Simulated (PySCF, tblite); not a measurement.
# C₈H₇F₃O: deprotonation, part 2 of 3

tblite 0.8.0 and PySCF 2.14.0. Atoms count from 0.

### 9 Single point (C₈H₆F₃O−, O[CH-]c1ccc(C(F)(F)F)cc1, multiplicity 1): wB97X-D3(BJ)/ma-def2-SVP

Geometry: PBE0-D3(BJ)/ma-def2-SVP.

What the job is given:

```
{"job": {"kind": "sp", "xc": "wB97X", "basis": "ma-def2-SVP", "d3": "d3bj", "grid": 2}, "charge": -1, "multiplicity": 1}
O      3.551571     0.038703    -0.628217
C      2.653153     0.034354     0.435502
C      1.298298     0.112866     0.268241
C      0.370339     0.039380     1.387371
C     -0.985350     0.029129     1.214743
C     -1.581811     0.103446    -0.079780
C     -3.032428     0.110756    -0.216982
F     -3.665706     1.186294     0.368553
F     -3.662686    -0.956744     0.375075
F     -3.455308     0.114994    -1.500262
C     -0.709692     0.229477    -1.182834
C      0.659520     0.244672    -1.035394
H      3.110675    -0.383058    -1.374699
H      3.136876    -0.061862     1.409589
H      0.784860    -0.025335     2.398828
H     -1.633475    -0.037104     2.094917
H     -1.135968     0.332591    -2.185133
H      1.276461     0.400740    -1.926195
```

The program printed:

```text
coarse grid: 16752 points
cycle   1  E = -682.6041487131  dE =  2.423e+00  |g| = 1.039e+00  |ddm| = 1.213e+01
cycle   2  E = -682.6314673599  dE = -2.732e-02  |g| = 1.080e+00  |ddm| = 1.130e+01
cycle   3  E = -682.8242635718  dE = -1.928e-01  |g| = 7.842e-02  |ddm| = 6.304e+00
cycle   4  E = -682.8255826775  dE = -1.319e-03  |g| = 4.672e-02  |ddm| = 4.373e-01
cycle   5  E = -682.8261531913  dE = -5.705e-04  |g| = 1.086e-02  |ddm| = 1.657e-01
cycle   6  E = -682.8261936151  dE = -4.042e-05  |g| = 3.852e-03  |ddm| = 6.438e-02
cycle   7  E = -682.8262001627  dE = -6.548e-06  |g| = 1.203e-03  |ddm| = 2.641e-02
final grid: 167920 points
cycle   8  E = -682.9297752285  dE = -3.923e-05  |g| = 6.373e-03  |ddm| = 1.780e-01
cycle   9  E = -682.9297755983  dE = -3.697e-07  |g| = 6.603e-03  |ddm| = 6.641e-02
cycle  10  E = -682.9297830383  dE = -7.440e-06  |g| = 5.116e-04  |ddm| = 4.087e-02
cycle  11  E = -682.9297831345  dE = -9.618e-08  |g| = 2.639e-04  |ddm| = 3.177e-03
cycle  12  E = -682.9297831707  dE = -3.617e-08  |g| = 9.307e-05  |ddm| = 3.402e-03
cycle  13  E = -682.9297831787  dE = -8.072e-09  |g| = 4.810e-05  |ddm| = 1.514e-03
converged SCF energy = -682.9297831787
```

It took 28 s on 1 thread of Intel Xeon Platinum 8488C, shared host; peak memory 1.2 GiB.

### 10 Single point (C₈H₆F₃O radical): wB97X-D3(BJ)/ma-def2-SVP

Geometry: PBE0-D3(BJ)/ma-def2-SVP, that of another charge or spin state.

Settings changed since step 9:

```diff
@@ -1,2 +1,2 @@
-{"job": {"kind": "sp", "xc": "wB97X", "basis": "ma-def2-SVP", "d3": "d3bj", "grid": 2}, "charge": -1, "multiplicity": 1}
+{"job": {"kind": "sp", "xc": "wB97X", "basis": "ma-def2-SVP", "d3": "d3bj", "grid": 2}, "charge": 0, "multiplicity": 2}
 O      3.551571     0.038703    -0.628217
```

The program printed:

```text
final grid: 167920 points
cycle   1  E = -682.8611755511  dE = -2.299e-02  |g| = 1.374e-01  |ddm| = 1.778e+00
cycle   2  E = -682.8675535059  dE = -6.378e-03  |g| = 9.827e-02  |ddm| = 1.096e+00
cycle   3  E = -682.8727576206  dE = -5.204e-03  |g| = 1.994e-02  |ddm| = 3.705e-01
cycle   4  E = -682.8732752623  dE = -5.176e-04  |g| = 1.191e-02  |ddm| = 9.197e-02
cycle   5  E = -682.8738324685  dE = -5.572e-04  |g| = 5.823e-03  |ddm| = 8.175e-02
cycle   6  E = -682.8739189217  dE = -8.645e-05  |g| = 2.695e-03  |ddm| = 3.042e-02
cycle   7  E = -682.8739368792  dE = -1.796e-05  |g| = 1.247e-03  |ddm| = 3.601e-02
cycle   8  E = -682.8739414527  dE = -4.574e-06  |g| = 6.610e-04  |ddm| = 1.276e-02
cycle   9  E = -682.8739433076  dE = -1.855e-06  |g| = 3.694e-04  |ddm| = 4.425e-03
cycle  10  E = -682.8739438441  dE = -5.365e-07  |g| = 2.229e-04  |ddm| = 2.339e-03
cycle  11  E = -682.8739440737  dE = -2.295e-07  |g| = 1.071e-04  |ddm| = 2.323e-03
cycle  12  E = -682.8739441265  dE = -5.287e-08  |g| = 6.301e-05  |ddm| = 9.623e-04
cycle  13  E = -682.8739441438  dE = -1.731e-08  |g| = 3.764e-05  |ddm| = 5.473e-04
cycle  14  E = -682.8739441499  dE = -6.056e-09  |g| = 1.868e-05  |ddm| = 3.299e-04
converged SCF energy = -682.8739441499
```

Wall time 63 s (1 thread of Intel Xeon Platinum 8488C, shared host); peak memory 1.5 GiB.

### 11 Single point (C₈H₇F₃O): wB97X-D3(BJ)/ma-def2-SVP in ethanol

Geometry: PBE0-D3(BJ)/ma-def2-SVP.

What the job is given:

```
{"job": {"kind": "sp", "xc": "wB97X", "basis": "ma-def2-SVP", "d3": "d3bj", "grid": 2, "solvent": "ethanol"}, "charge": 0, "multiplicity": 1}
O      3.401323     0.111941    -0.944563
C      2.714795    -0.422742     0.154721
C      1.219921    -0.220120     0.101341
C      0.477124    -0.089288     1.280441
C     -0.902978     0.071456     1.237275
C     -1.558351     0.111803     0.004248
C     -3.050750     0.286633    -0.017334
F     -3.428135     1.400949     0.630086
F     -3.675606    -0.735721     0.587892
F     -3.535686     0.365314    -1.260122
C     -0.830376    -0.014583    -1.177686
C      0.551700    -0.181074    -1.125627
H      3.256263     1.063582    -0.971195
H      2.936042    -1.503362     0.150694
H      3.103244    -0.027777     1.112622
H      0.987332    -0.108424     2.247542
H     -1.472756     0.176187     2.163302
H     -1.345398     0.016164    -2.139050
H      1.126487    -0.281965    -2.049025
```

The program printed:

```text
final grid: 173288 points
cycle   1  E = -683.5404753513  dE = -1.022e-03  |g| = 2.014e-02  |ddm| = 8.971e-01
cycle   2  E = -683.5405650217  dE = -8.967e-05  |g| = 1.604e-02  |ddm| = 2.433e-01
cycle   3  E = -683.5406194778  dE = -5.446e-05  |g| = 3.553e-03  |ddm| = 4.242e-02
cycle   4  E = -683.5406258019  dE = -6.324e-06  |g| = 1.087e-03  |ddm| = 4.506e-02
cycle   5  E = -683.5406263325  dE = -5.306e-07  |g| = 3.388e-04  |ddm| = 1.019e-02
cycle   6  E = -683.5406263765  dE = -4.402e-08  |g| = 1.105e-04  |ddm| = 2.085e-03
cycle   7  E = -683.5406263838  dE = -7.220e-09  |g| = 4.347e-05  |ddm| = 1.139e-03
converged SCF energy = -683.5406263838
```

It took 27 s on 1 thread of Intel Xeon Platinum 8488C, shared host; peak memory 1.5 GiB.

### 12 Single point (C8H6F3O−, O[CH-]c1ccc(C(F)(F)F)cc1, multiplicity 1): wB97X-D3(BJ)/ma-def2-SVP in ethanol

Geometry: PBE0-D3(BJ)/ma-def2-SVP.

What the job is given:

```
{"job": {"kind": "sp", "xc": "wB97X", "basis": "ma-def2-SVP", "d3": "d3bj", "grid": 2, "solvent": "ethanol"}, "charge": -1, "multiplicity": 1}
O      3.551571     0.038703    -0.628217
C      2.653153     0.034354     0.435502
C      1.298298     0.112866     0.268241
C      0.370339     0.039380     1.387371
C     -0.985350     0.029129     1.214743
C     -1.581811     0.103446    -0.079780
C     -3.032428     0.110756    -0.216982
F     -3.665706     1.186294     0.368553
F     -3.662686    -0.956744     0.375075
F     -3.455308     0.114994    -1.500262
C     -0.709692     0.229477    -1.182834
C      0.659520     0.244672    -1.035394
H      3.110675    -0.383058    -1.374699
H      3.136876    -0.061862     1.409589
H      0.784860    -0.025335     2.398828
H     -1.633475    -0.037104     2.094917
H     -1.135968     0.332591    -2.185133
H      1.276461     0.400740    -1.926195
```

The program printed:

```text
final grid: 167920 points
cycle   1  E = -683.0042997139  dE = -1.478e-03  |g| = 2.546e-02  |ddm| = 2.718e+00
cycle   2  E = -683.0044606136  dE = -1.609e-04  |g| = 1.589e-02  |ddm| = 5.692e-01
cycle   3  E = -683.0045277697  dE = -6.716e-05  |g| = 3.617e-03  |ddm| = 1.112e-01
cycle   4  E = -683.0045343106  dE = -6.541e-06  |g| = 1.731e-03  |ddm| = 9.661e-02
cycle   5  E = -683.0045357334  dE = -1.423e-06  |g| = 3.694e-04  |ddm| = 4.699e-02
cycle   6  E = -683.0045358837  dE = -1.502e-07  |g| = 1.837e-04  |ddm| = 1.595e-02
cycle   7  E = -683.0045359397  dE = -5.605e-08  |g| = 8.245e-05  |ddm| = 1.156e-02
cycle   8  E = -683.0045359499  dE = -1.016e-08  |g| = 4.180e-05  |ddm| = 3.400e-03
cycle   9  E = -683.0045359523  dE = -2.382e-09  |g| = 1.512e-05  |ddm| = 1.093e-03
converged SCF energy = -683.0045359523
```

Wall time 30 s (1 thread of Intel Xeon Platinum 8488C, shared host); peak memory 1.5 GiB.

### 13 Single point (C₈H₇F₃O): wB97X-D3(BJ)/ma-def2-SVP in cyclohexane

Geometry: PBE0-D3(BJ)/ma-def2-SVP.

What the job is given:

```
{"job": {"kind": "sp", "xc": "wB97X", "basis": "ma-def2-SVP", "d3": "d3bj", "grid": 2, "solvent": "cyclohexane"}, "charge": 0, "multiplicity": 1}
O      3.401323     0.111941    -0.944563
C      2.714795    -0.422742     0.154721
C      1.219921    -0.220120     0.101341
C      0.477124    -0.089288     1.280441
C     -0.902978     0.071456     1.237275
C     -1.558351     0.111803     0.004248
C     -3.050750     0.286633    -0.017334
F     -3.428135     1.400949     0.630086
F     -3.675606    -0.735721     0.587892
F     -3.535686     0.365314    -1.260122
C     -0.830376    -0.014583    -1.177686
C      0.551700    -0.181074    -1.125627
H      3.256263     1.063582    -0.971195
H      2.936042    -1.503362     0.150694
H      3.103244    -0.027777     1.112622
H      0.987332    -0.108424     2.247542
H     -1.472756     0.176187     2.163302
H     -1.345398     0.016164    -2.139050
H      1.126487    -0.281965    -2.049025
```

The program printed:

```text
final grid: 173288 points
cycle   1  E = -683.5337579168  dE = -1.797e-04  |g| = 9.107e-03  |ddm| = 3.803e-01
cycle   2  E = -683.5337691958  dE = -1.128e-05  |g| = 7.894e-03  |ddm| = 8.180e-02
cycle   3  E = -683.5337821994  dE = -1.300e-05  |g| = 1.298e-03  |ddm| = 1.776e-02
cycle   4  E = -683.5337829319  dE = -7.325e-07  |g| = 4.388e-04  |ddm| = 1.133e-02
cycle   5  E = -683.5337830214  dE = -8.946e-08  |g| = 1.604e-04  |ddm| = 3.764e-03
cycle   6  E = -683.5337830298  dE = -8.455e-09  |g| = 4.610e-05  |ddm| = 8.605e-04
converged SCF energy = -683.5337830298
```

Wall time 25 s (1 thread of Intel Xeon Platinum 8488C, shared host); peak memory 1.5 GiB.

### 14 Single point (C₈H₆F₃O−, O[CH-]c1ccc(C(F)(F)F)cc1, multiplicity 1): wB97X-D3(BJ)/ma-def2-SVP in cyclohexane

Geometry: PBE0-D3(BJ)/ma-def2-SVP.

What the job is given:

```
{"job": {"kind": "sp", "xc": "wB97X", "basis": "ma-def2-SVP", "d3": "d3bj", "grid": 2, "solvent": "cyclohexane"}, "charge": -1, "multiplicity": 1}
O      3.551571     0.038703    -0.628217
C      2.653153     0.034354     0.435502
C      1.298298     0.112866     0.268241
C      0.370339     0.039380     1.387371
C     -0.985350     0.029129     1.214743
C     -1.581811     0.103446    -0.079780
C     -3.032428     0.110756    -0.216982
F     -3.665706     1.186294     0.368553
F     -3.662686    -0.956744     0.375075
F     -3.455308     0.114994    -1.500262
C     -0.709692     0.229477    -1.182834
C      0.659520     0.244672    -1.035394
H      3.110675    -0.383058    -1.374699
H      3.136876    -0.061862     1.409589
H      0.784860    -0.025335     2.398828
H     -1.633475    -0.037104     2.094917
H     -1.135968     0.332591    -2.185133
H      1.276461     0.400740    -1.926195
```

The program printed:

```text
final grid: 167920 points
cycle   1  E = -682.9670030472  dE = -2.393e-04  |g| = 1.125e-02  |ddm| = 1.328e+00
cycle   2  E = -682.9670267960  dE = -2.375e-05  |g| = 7.550e-03  |ddm| = 2.315e-01
cycle   3  E = -682.9670412359  dE = -1.444e-05  |g| = 1.362e-03  |ddm| = 4.956e-02
cycle   4  E = -682.9670420243  dE = -7.884e-07  |g| = 6.339e-04  |ddm| = 3.861e-02
cycle   5  E = -682.9670422525  dE = -2.281e-07  |g| = 1.627e-04  |ddm| = 2.640e-02
cycle   6  E = -682.9670422826  dE = -3.012e-08  |g| = 8.242e-05  |ddm| = 1.011e-02
cycle   7  E = -682.9670422949  dE = -1.232e-08  |g| = 3.824e-05  |ddm| = 8.577e-03
cycle   8  E = -682.9670422968  dE = -1.945e-09  |g| = 1.686e-05  |ddm| = 2.717e-03
converged SCF energy = -682.9670422968
```

Run time: 30 s. Hardware: 1 thread of Intel Xeon Platinum 8488C, shared host; peak memory 1.5 GiB.

### 15 Geometry optimisation with GFN2-xTB

This step treats C₈H₆F₃O−, `[O-]Cc1ccc(C(F)(F)F)cc1`.

What the job is given:

```
{"job": {"kind": "relax", "xc": "GFN2-xTB", "basis": "xTB"}, "charge": -1, "multiplicity": 1}
O      3.417600     0.105800    -0.949800
C      2.704100    -0.414100     0.131700
C      1.237400    -0.227700     0.104500
C      0.474600    -0.074700     1.259800
C     -0.906200     0.067600     1.248600
C     -1.569300     0.110100    -0.004500
C     -3.050300     0.292500    -0.028300
F     -3.416700     1.410000     0.635100
F     -3.666600    -0.742600     0.586700
F     -3.545000     0.362600    -1.254800
C     -0.837300    -0.018600    -1.184600
C      0.543200    -0.187800    -1.125800
H      2.924900    -1.501000     0.167300
H      3.110700    -0.029700     1.103700
H      0.979900    -0.091500     2.248100
H     -1.479100     0.178100     2.184300
H     -1.344200     0.022300    -2.136000
H      1.123000    -0.293400    -2.052500
```

The program printed:

```text
step      E/eV     max force
  0   -1051.02627    3.016
  1   -1051.23513    1.010
  2   -1051.26924    0.649
  3   -1051.28259    0.356
  4   -1051.29410    0.187
  5   -1051.29720    0.140
  6   -1051.30049    0.108
  7   -1051.30183    0.114
  8   -1051.30312    0.096
  9   -1051.30415    0.101
 10   -1051.30533    0.087
 11   -1051.30648    0.090
 12   -1051.30762    0.094
 13   -1051.30873    0.079
 14   -1051.30993    0.086
 15   -1051.31132    0.117
 16   -1051.31305    0.140
 17   -1051.31516    0.123
 18   -1051.31736    0.107
 19   -1051.31921    0.104
 20   -1051.32062    0.096
 21   -1051.32179    0.102
 22   -1051.32300    0.093
 23   -1051.32436    0.092
 24   -1051.32585    0.104
 25   -1051.32751    0.143
 26   -1051.32955    0.161
 27   -1051.33205    0.149
 28   -1051.33472    0.128
 29   -1051.33707    0.127
 30   -1051.33881    0.110
 31   -1051.33901    0.383
 32   -1051.34176    0.096
 33   -1051.34343    0.062
 34   -1051.34620    0.057
 35   -1051.34715    0.072
 36   -1051.34781    0.072
 37   -1051.34872    0.058
 38   -1051.34935    0.066
 39   -1051.35003    0.067
 40   -1051.35048    0.051
 41   -1051.35078    0.035
 42   -1051.35101    0.032
 43   -1051.35123    0.036
 44   -1051.35143    0.041
 45   -1051.35163    0.045
 46   -1051.35189    0.039
 47   -1051.35218    0.038
 48   -1051.35249    0.035
 49   -1051.35271    0.026
 50   -1051.35285    0.028
 51   -1051.35297    0.025
 52   -1051.35309    0.027
 53   -1051.35318    0.021
 54   -1051.35323    0.017
 55   -1051.35326    0.016
 56   -1051.35330    0.012
 57   -1051.35333    0.012
 58   -1051.35335    0.015
 59   -1051.35337    0.013
 60   -1051.35340    0.015
 61   -1051.35344    0.015
 62   -1051.35348    0.020
 63   -1051.35353    0.020
 64   -1051.35358    0.016
 65   -1051.35364    0.025
 66   -1051.35369    0.015
 67   -1051.35374    0.016
 68   -1051.35377    0.018
 69   -1051.35382    0.018
 70   -1051.35389    0.019
 71   -1051.35395    0.017
 72   -1051.35400    0.014
 73   -1051.35404    0.015
 74   -1051.35407    0.017
 75   -1051.35410    0.013
 76   -1051.35412    0.007
```

Relaxation path: (not every step is listed)

```csv
step,energy from step 0 (eV),largest force (eV/Å)
0,0.0000,3.0163
1,-0.2089,1.0100
2,-0.2430,0.6490
3,-0.2563,0.3559
4,-0.2678,0.1873
5,-0.2709,0.1401
6,-0.2742,0.1084
7,-0.2756,0.1143
8,-0.2768,0.0958
14,-0.2837,0.0862
20,-0.2943,0.0956
26,-0.3033,0.1610
32,-0.3155,0.0959
38,-0.3231,0.0665
44,-0.3252,0.0406
50,-0.3266,0.0282
56,-0.3270,0.0120
62,-0.3272,0.0197
68,-0.3275,0.0176
71,-0.3277,0.0171
72,-0.3277,0.0140
73,-0.3278,0.0148
74,-0.3278,0.0172
75,-0.3278,0.0127
76,-0.3278,0.0075
```

Distances of close pairs at the start and the end, largest changes first:

```csv
bond,before (Å),after (Å),change (Å)
O0–C1,1.396,1.297,-0.099
C1–C2,1.479,1.533,+0.054
C1–H12,1.110,1.144,+0.035
C3–H14,1.110,1.083,-0.027
C1–H13,1.122,1.144,+0.023
C6–F9,1.324,1.347,+0.022
C4–H15,1.103,1.082,-0.020
C4–C5,1.418,1.401,-0.017
```

The end geometry stands in the next job.

### 16 Infrared spectrum with GFN2-xTB

What the job is given:

```
{"job": {"kind": "ir", "xc": "GFN2-xTB", "basis": "xTB"}, "charge": -1, "multiplicity": 1}
O      3.343249    -0.436341    -1.072195
C      2.742575    -0.410527     0.077206
C      1.221023    -0.226285     0.089375
C      0.470264    -0.184188     1.264592
C     -0.895295    -0.019489     1.227067
C     -1.547334     0.107181    -0.006372
C     -3.019492     0.282378    -0.014943
F     -3.441057     1.398726     0.642711
F     -3.693203    -0.729859     0.598117
F     -3.567470     0.373263    -1.241929
C     -0.809265     0.070969    -1.189433
C      0.555274    -0.094326    -1.130955
H      2.890045    -1.353735     0.708096
H      3.102967     0.417214     0.780137
H      0.971905    -0.281606     2.219550
H     -1.479259     0.012586     2.137879
H     -1.318105     0.171240    -2.138667
H      1.173591    -0.129174    -2.016790
```

The program printed:

```text
mode    cm-1     km/mol
  1       5.7      2.39
  2      64.2     15.54
  3      92.7      6.65
  4     125.8     12.32
  5     173.3      0.31
  6     191.5      1.48
  7     285.1      3.36
  8     319.8      1.61
  9     352.3      0.23
 10     367.3     10.25
 11     430.7      0.72
 12     461.6     28.09
 13     516.9      2.61
 14     530.9      6.12
 15     590.8     26.53
 16     603.4     10.09
 17     632.8      2.37
 18     687.1      1.28
 19     758.4     22.46
 20     789.3     10.20
 21     854.0      2.10
 22     904.6      0.28
 23     908.4      0.27
 24     921.8      0.15
 25     954.9    337.50
 26     976.3    208.13
 27    1013.0    205.91
 28    1064.0    134.54
 29    1105.7      5.38
 30    1135.6     47.67
 31    1188.1    128.38
 32    1208.7    195.42
 33    1234.5      0.12
 34    1245.3    512.84
 35    1262.1      1.28
 36    1304.6     21.91
 37    1366.9     15.96
 38    1413.0      9.20
 39    1422.7     41.57
 40    1461.5     17.79
 41    1526.8      4.32
 42    1570.8    366.08
 43    2213.1    427.19
 44    2345.6    847.26
 45    3037.9     26.42
 46    3052.6    114.32
 47    3058.3     30.67
 48    3076.7     12.94
ZPE 303.893  H(298)-E 335.149  G(298)-E 206.075 kJ/mol  S 432.92 J/(mol K)
```

Which atoms move in the most intense modes:

```csv
cm⁻¹,km/mol,atoms
955,337.5,"C6 75 %, F7 12 %"
976,208.1,"C6 25 %, C11 19 %, C3 15 %"
1013,205.9,C6 51 %
1209,195.4,"C1 46 %, O0 21 %"
1245,512.8,"C5 31 %, C6 30 %"
1571,366.1,"C11 26 %, C4 26 %, C3 15 %, C10 14 %"
2213,427.2,"H12 47 %, H13 46 %"
2346,847.3,"H13 49 %, H12 48 %"
```

### 17 Relaxing the molecule at PBE0-D3(BJ)/ma-def2-SVP

This step treats C₈H₆F₃O−, `[O-]Cc1ccc(C(F)(F)F)cc1`.

Settings changed since step 16:

```diff
@@ -1,2 +1,2 @@
-{"job": {"kind": "ir", "xc": "GFN2-xTB", "basis": "xTB"}, "charge": -1, "multiplicity": 1}
+{"job": {"xc": "PBE0", "basis": "ma-def2-SVP", "d3": "d3bj", "grid": 1, "kind": "geom"}, "charge": -1, "multiplicity": 1}
 O      3.343249    -0.436341    -1.072195
```

The program printed:

```text
step   0  E = -682.05356132  max force = 0.017614
step   1  E = -682.05543438  max force = 0.007609
step   2  E = -682.05543119  max force = 0.003136
step   3  E = -682.05549988  max force = 0.002942
step   4  E = -682.05533962  max force = 0.007095
step   5  E = -682.05557888  max force = 0.001624
step   6  E = -682.05560232  max force = 0.001338
step   7  E = -682.05559564  max force = 0.001183
step   8  E = -682.05561428  max force = 0.000644
step   9  E = -682.05562060  max force = 0.000162
optimisation converged
```

It took 4.7 min on 1 thread of Intel Xeon Platinum 8488C, shared host; peak memory 1.2 GiB.

Relaxation path: (the energy doesn't fall at every step)

```csv
step,energy from step 0 (eV),largest force component (eV/Å)
0,0.0000,0.9057
1,-0.0510,0.3913
2,-0.0509,0.1613
3,-0.0528,0.1513
4,-0.0484,0.3648
5,-0.0549,0.0835
6,-0.0555,0.0688
7,-0.0554,0.0608
8,-0.0559,0.0331
9,-0.0560,0.0083
```

Close pairs (by a distance rule), those that changed most:

```csv
bond,before (Å),after (Å),change (Å)
C10–C11,1.376,1.393,+0.018
O0–C1,1.297,1.313,+0.016
C11–H17,1.081,1.096,+0.015
C3–H14,1.083,1.096,+0.013
C3–C4,1.376,1.389,+0.013
C4–H15,1.082,1.094,+0.011
C10–H16,1.082,1.093,+0.011
C6–F7,1.363,1.352,-0.011
```

The final coordinates are the input of the step that follows.

```csv
at the end point,value
point group (found at 0.08 Å tolerance),C1
"rotational constants (GHz, main isotopes)","2.601, 0.453, 0.415"
```

### 18 Single point (C8H6F3O−, [O-]Cc1ccc(C(F)(F)F)cc1, multiplicity 1): wB97X-D3(BJ)/ma-def2-SVP

Geometry: PBE0-D3(BJ)/ma-def2-SVP.

What the job is given:

```
{"job": {"kind": "sp", "xc": "wB97X", "basis": "ma-def2-SVP", "d3": "d3bj", "grid": 2}, "charge": -1, "multiplicity": 1}
O      3.327311    -0.389055    -1.081592
C      2.752956    -0.376471     0.098856
C      1.229456    -0.207857     0.104618
C      0.461723    -0.182073     1.277777
C     -0.917738    -0.028311     1.232408
C     -1.562792     0.107770    -0.007775
C     -3.046007     0.237164    -0.043822
F     -3.512553     1.149109     0.838440
F     -3.686479    -0.915989     0.271440
F     -3.515558     0.600306    -1.249715
C     -0.809078     0.081696    -1.185058
C      0.574308    -0.073197    -1.122461
H      2.902847    -1.312482     0.739644
H      3.098856     0.444681     0.816926
H      0.967224    -0.283987     2.245345
H     -1.505072    -0.006857     2.154710
H     -1.312176     0.188624    -2.149280
H      1.225642    -0.098514    -2.003168
```

The program printed:

```text
coarse grid: 16752 points
cycle   1  E = -682.4881275154  dE =  2.536e+00  |g| = 1.277e+00  |ddm| = 1.231e+01
cycle   2  E = -681.3029280918  dE =  1.185e+00  |g| = 2.541e+00  |ddm| = 2.400e+02
cycle   3  E = -682.7836685672  dE = -1.481e+00  |g| = 4.689e-01  |ddm| = 2.352e+02
cycle   4  E = -682.8309631344  dE = -4.729e-02  |g| = 1.340e-01  |ddm| = 4.764e+00
cycle   5  E = -682.8348059538  dE = -3.843e-03  |g| = 3.304e-02  |ddm| = 2.493e+00
cycle   6  E = -682.8351404668  dE = -3.345e-04  |g| = 1.837e-02  |ddm| = 8.219e-01
cycle   7  E = -682.8352487628  dE = -1.083e-04  |g| = 4.978e-03  |ddm| = 4.438e-01
cycle   8  E = -682.8352661074  dE = -1.734e-05  |g| = 2.104e-03  |ddm| = 1.995e-01
cycle   9  E = -682.8352707461  dE = -4.639e-06  |g| = 7.381e-04  |ddm| = 8.762e-02
final grid: 167920 points
cycle  10  E = -682.9389290237  dE = -3.759e-05  |g| = 6.330e-03  |ddm| = 1.951e-01
cycle  11  E = -682.9389276644  dE =  1.359e-06  |g| = 7.115e-03  |ddm| = 1.111e-01
cycle  12  E = -682.9389363857  dE = -8.721e-06  |g| = 6.546e-04  |ddm| = 7.953e-02
cycle  13  E = -682.9389364873  dE = -1.017e-07  |g| = 2.810e-04  |ddm| = 5.348e-03
cycle  14  E = -682.9389365169  dE = -2.954e-08  |g| = 8.788e-05  |ddm| = 5.916e-03
cycle  15  E = -682.9389365216  dE = -4.708e-09  |g| = 2.994e-05  |ddm| = 1.481e-03
converged SCF energy = -682.9389365216
```

Run time: 29 s. Hardware: 1 thread of Intel Xeon Platinum 8488C, shared host; peak memory 1.2 GiB.

[end of part 2 of 3]
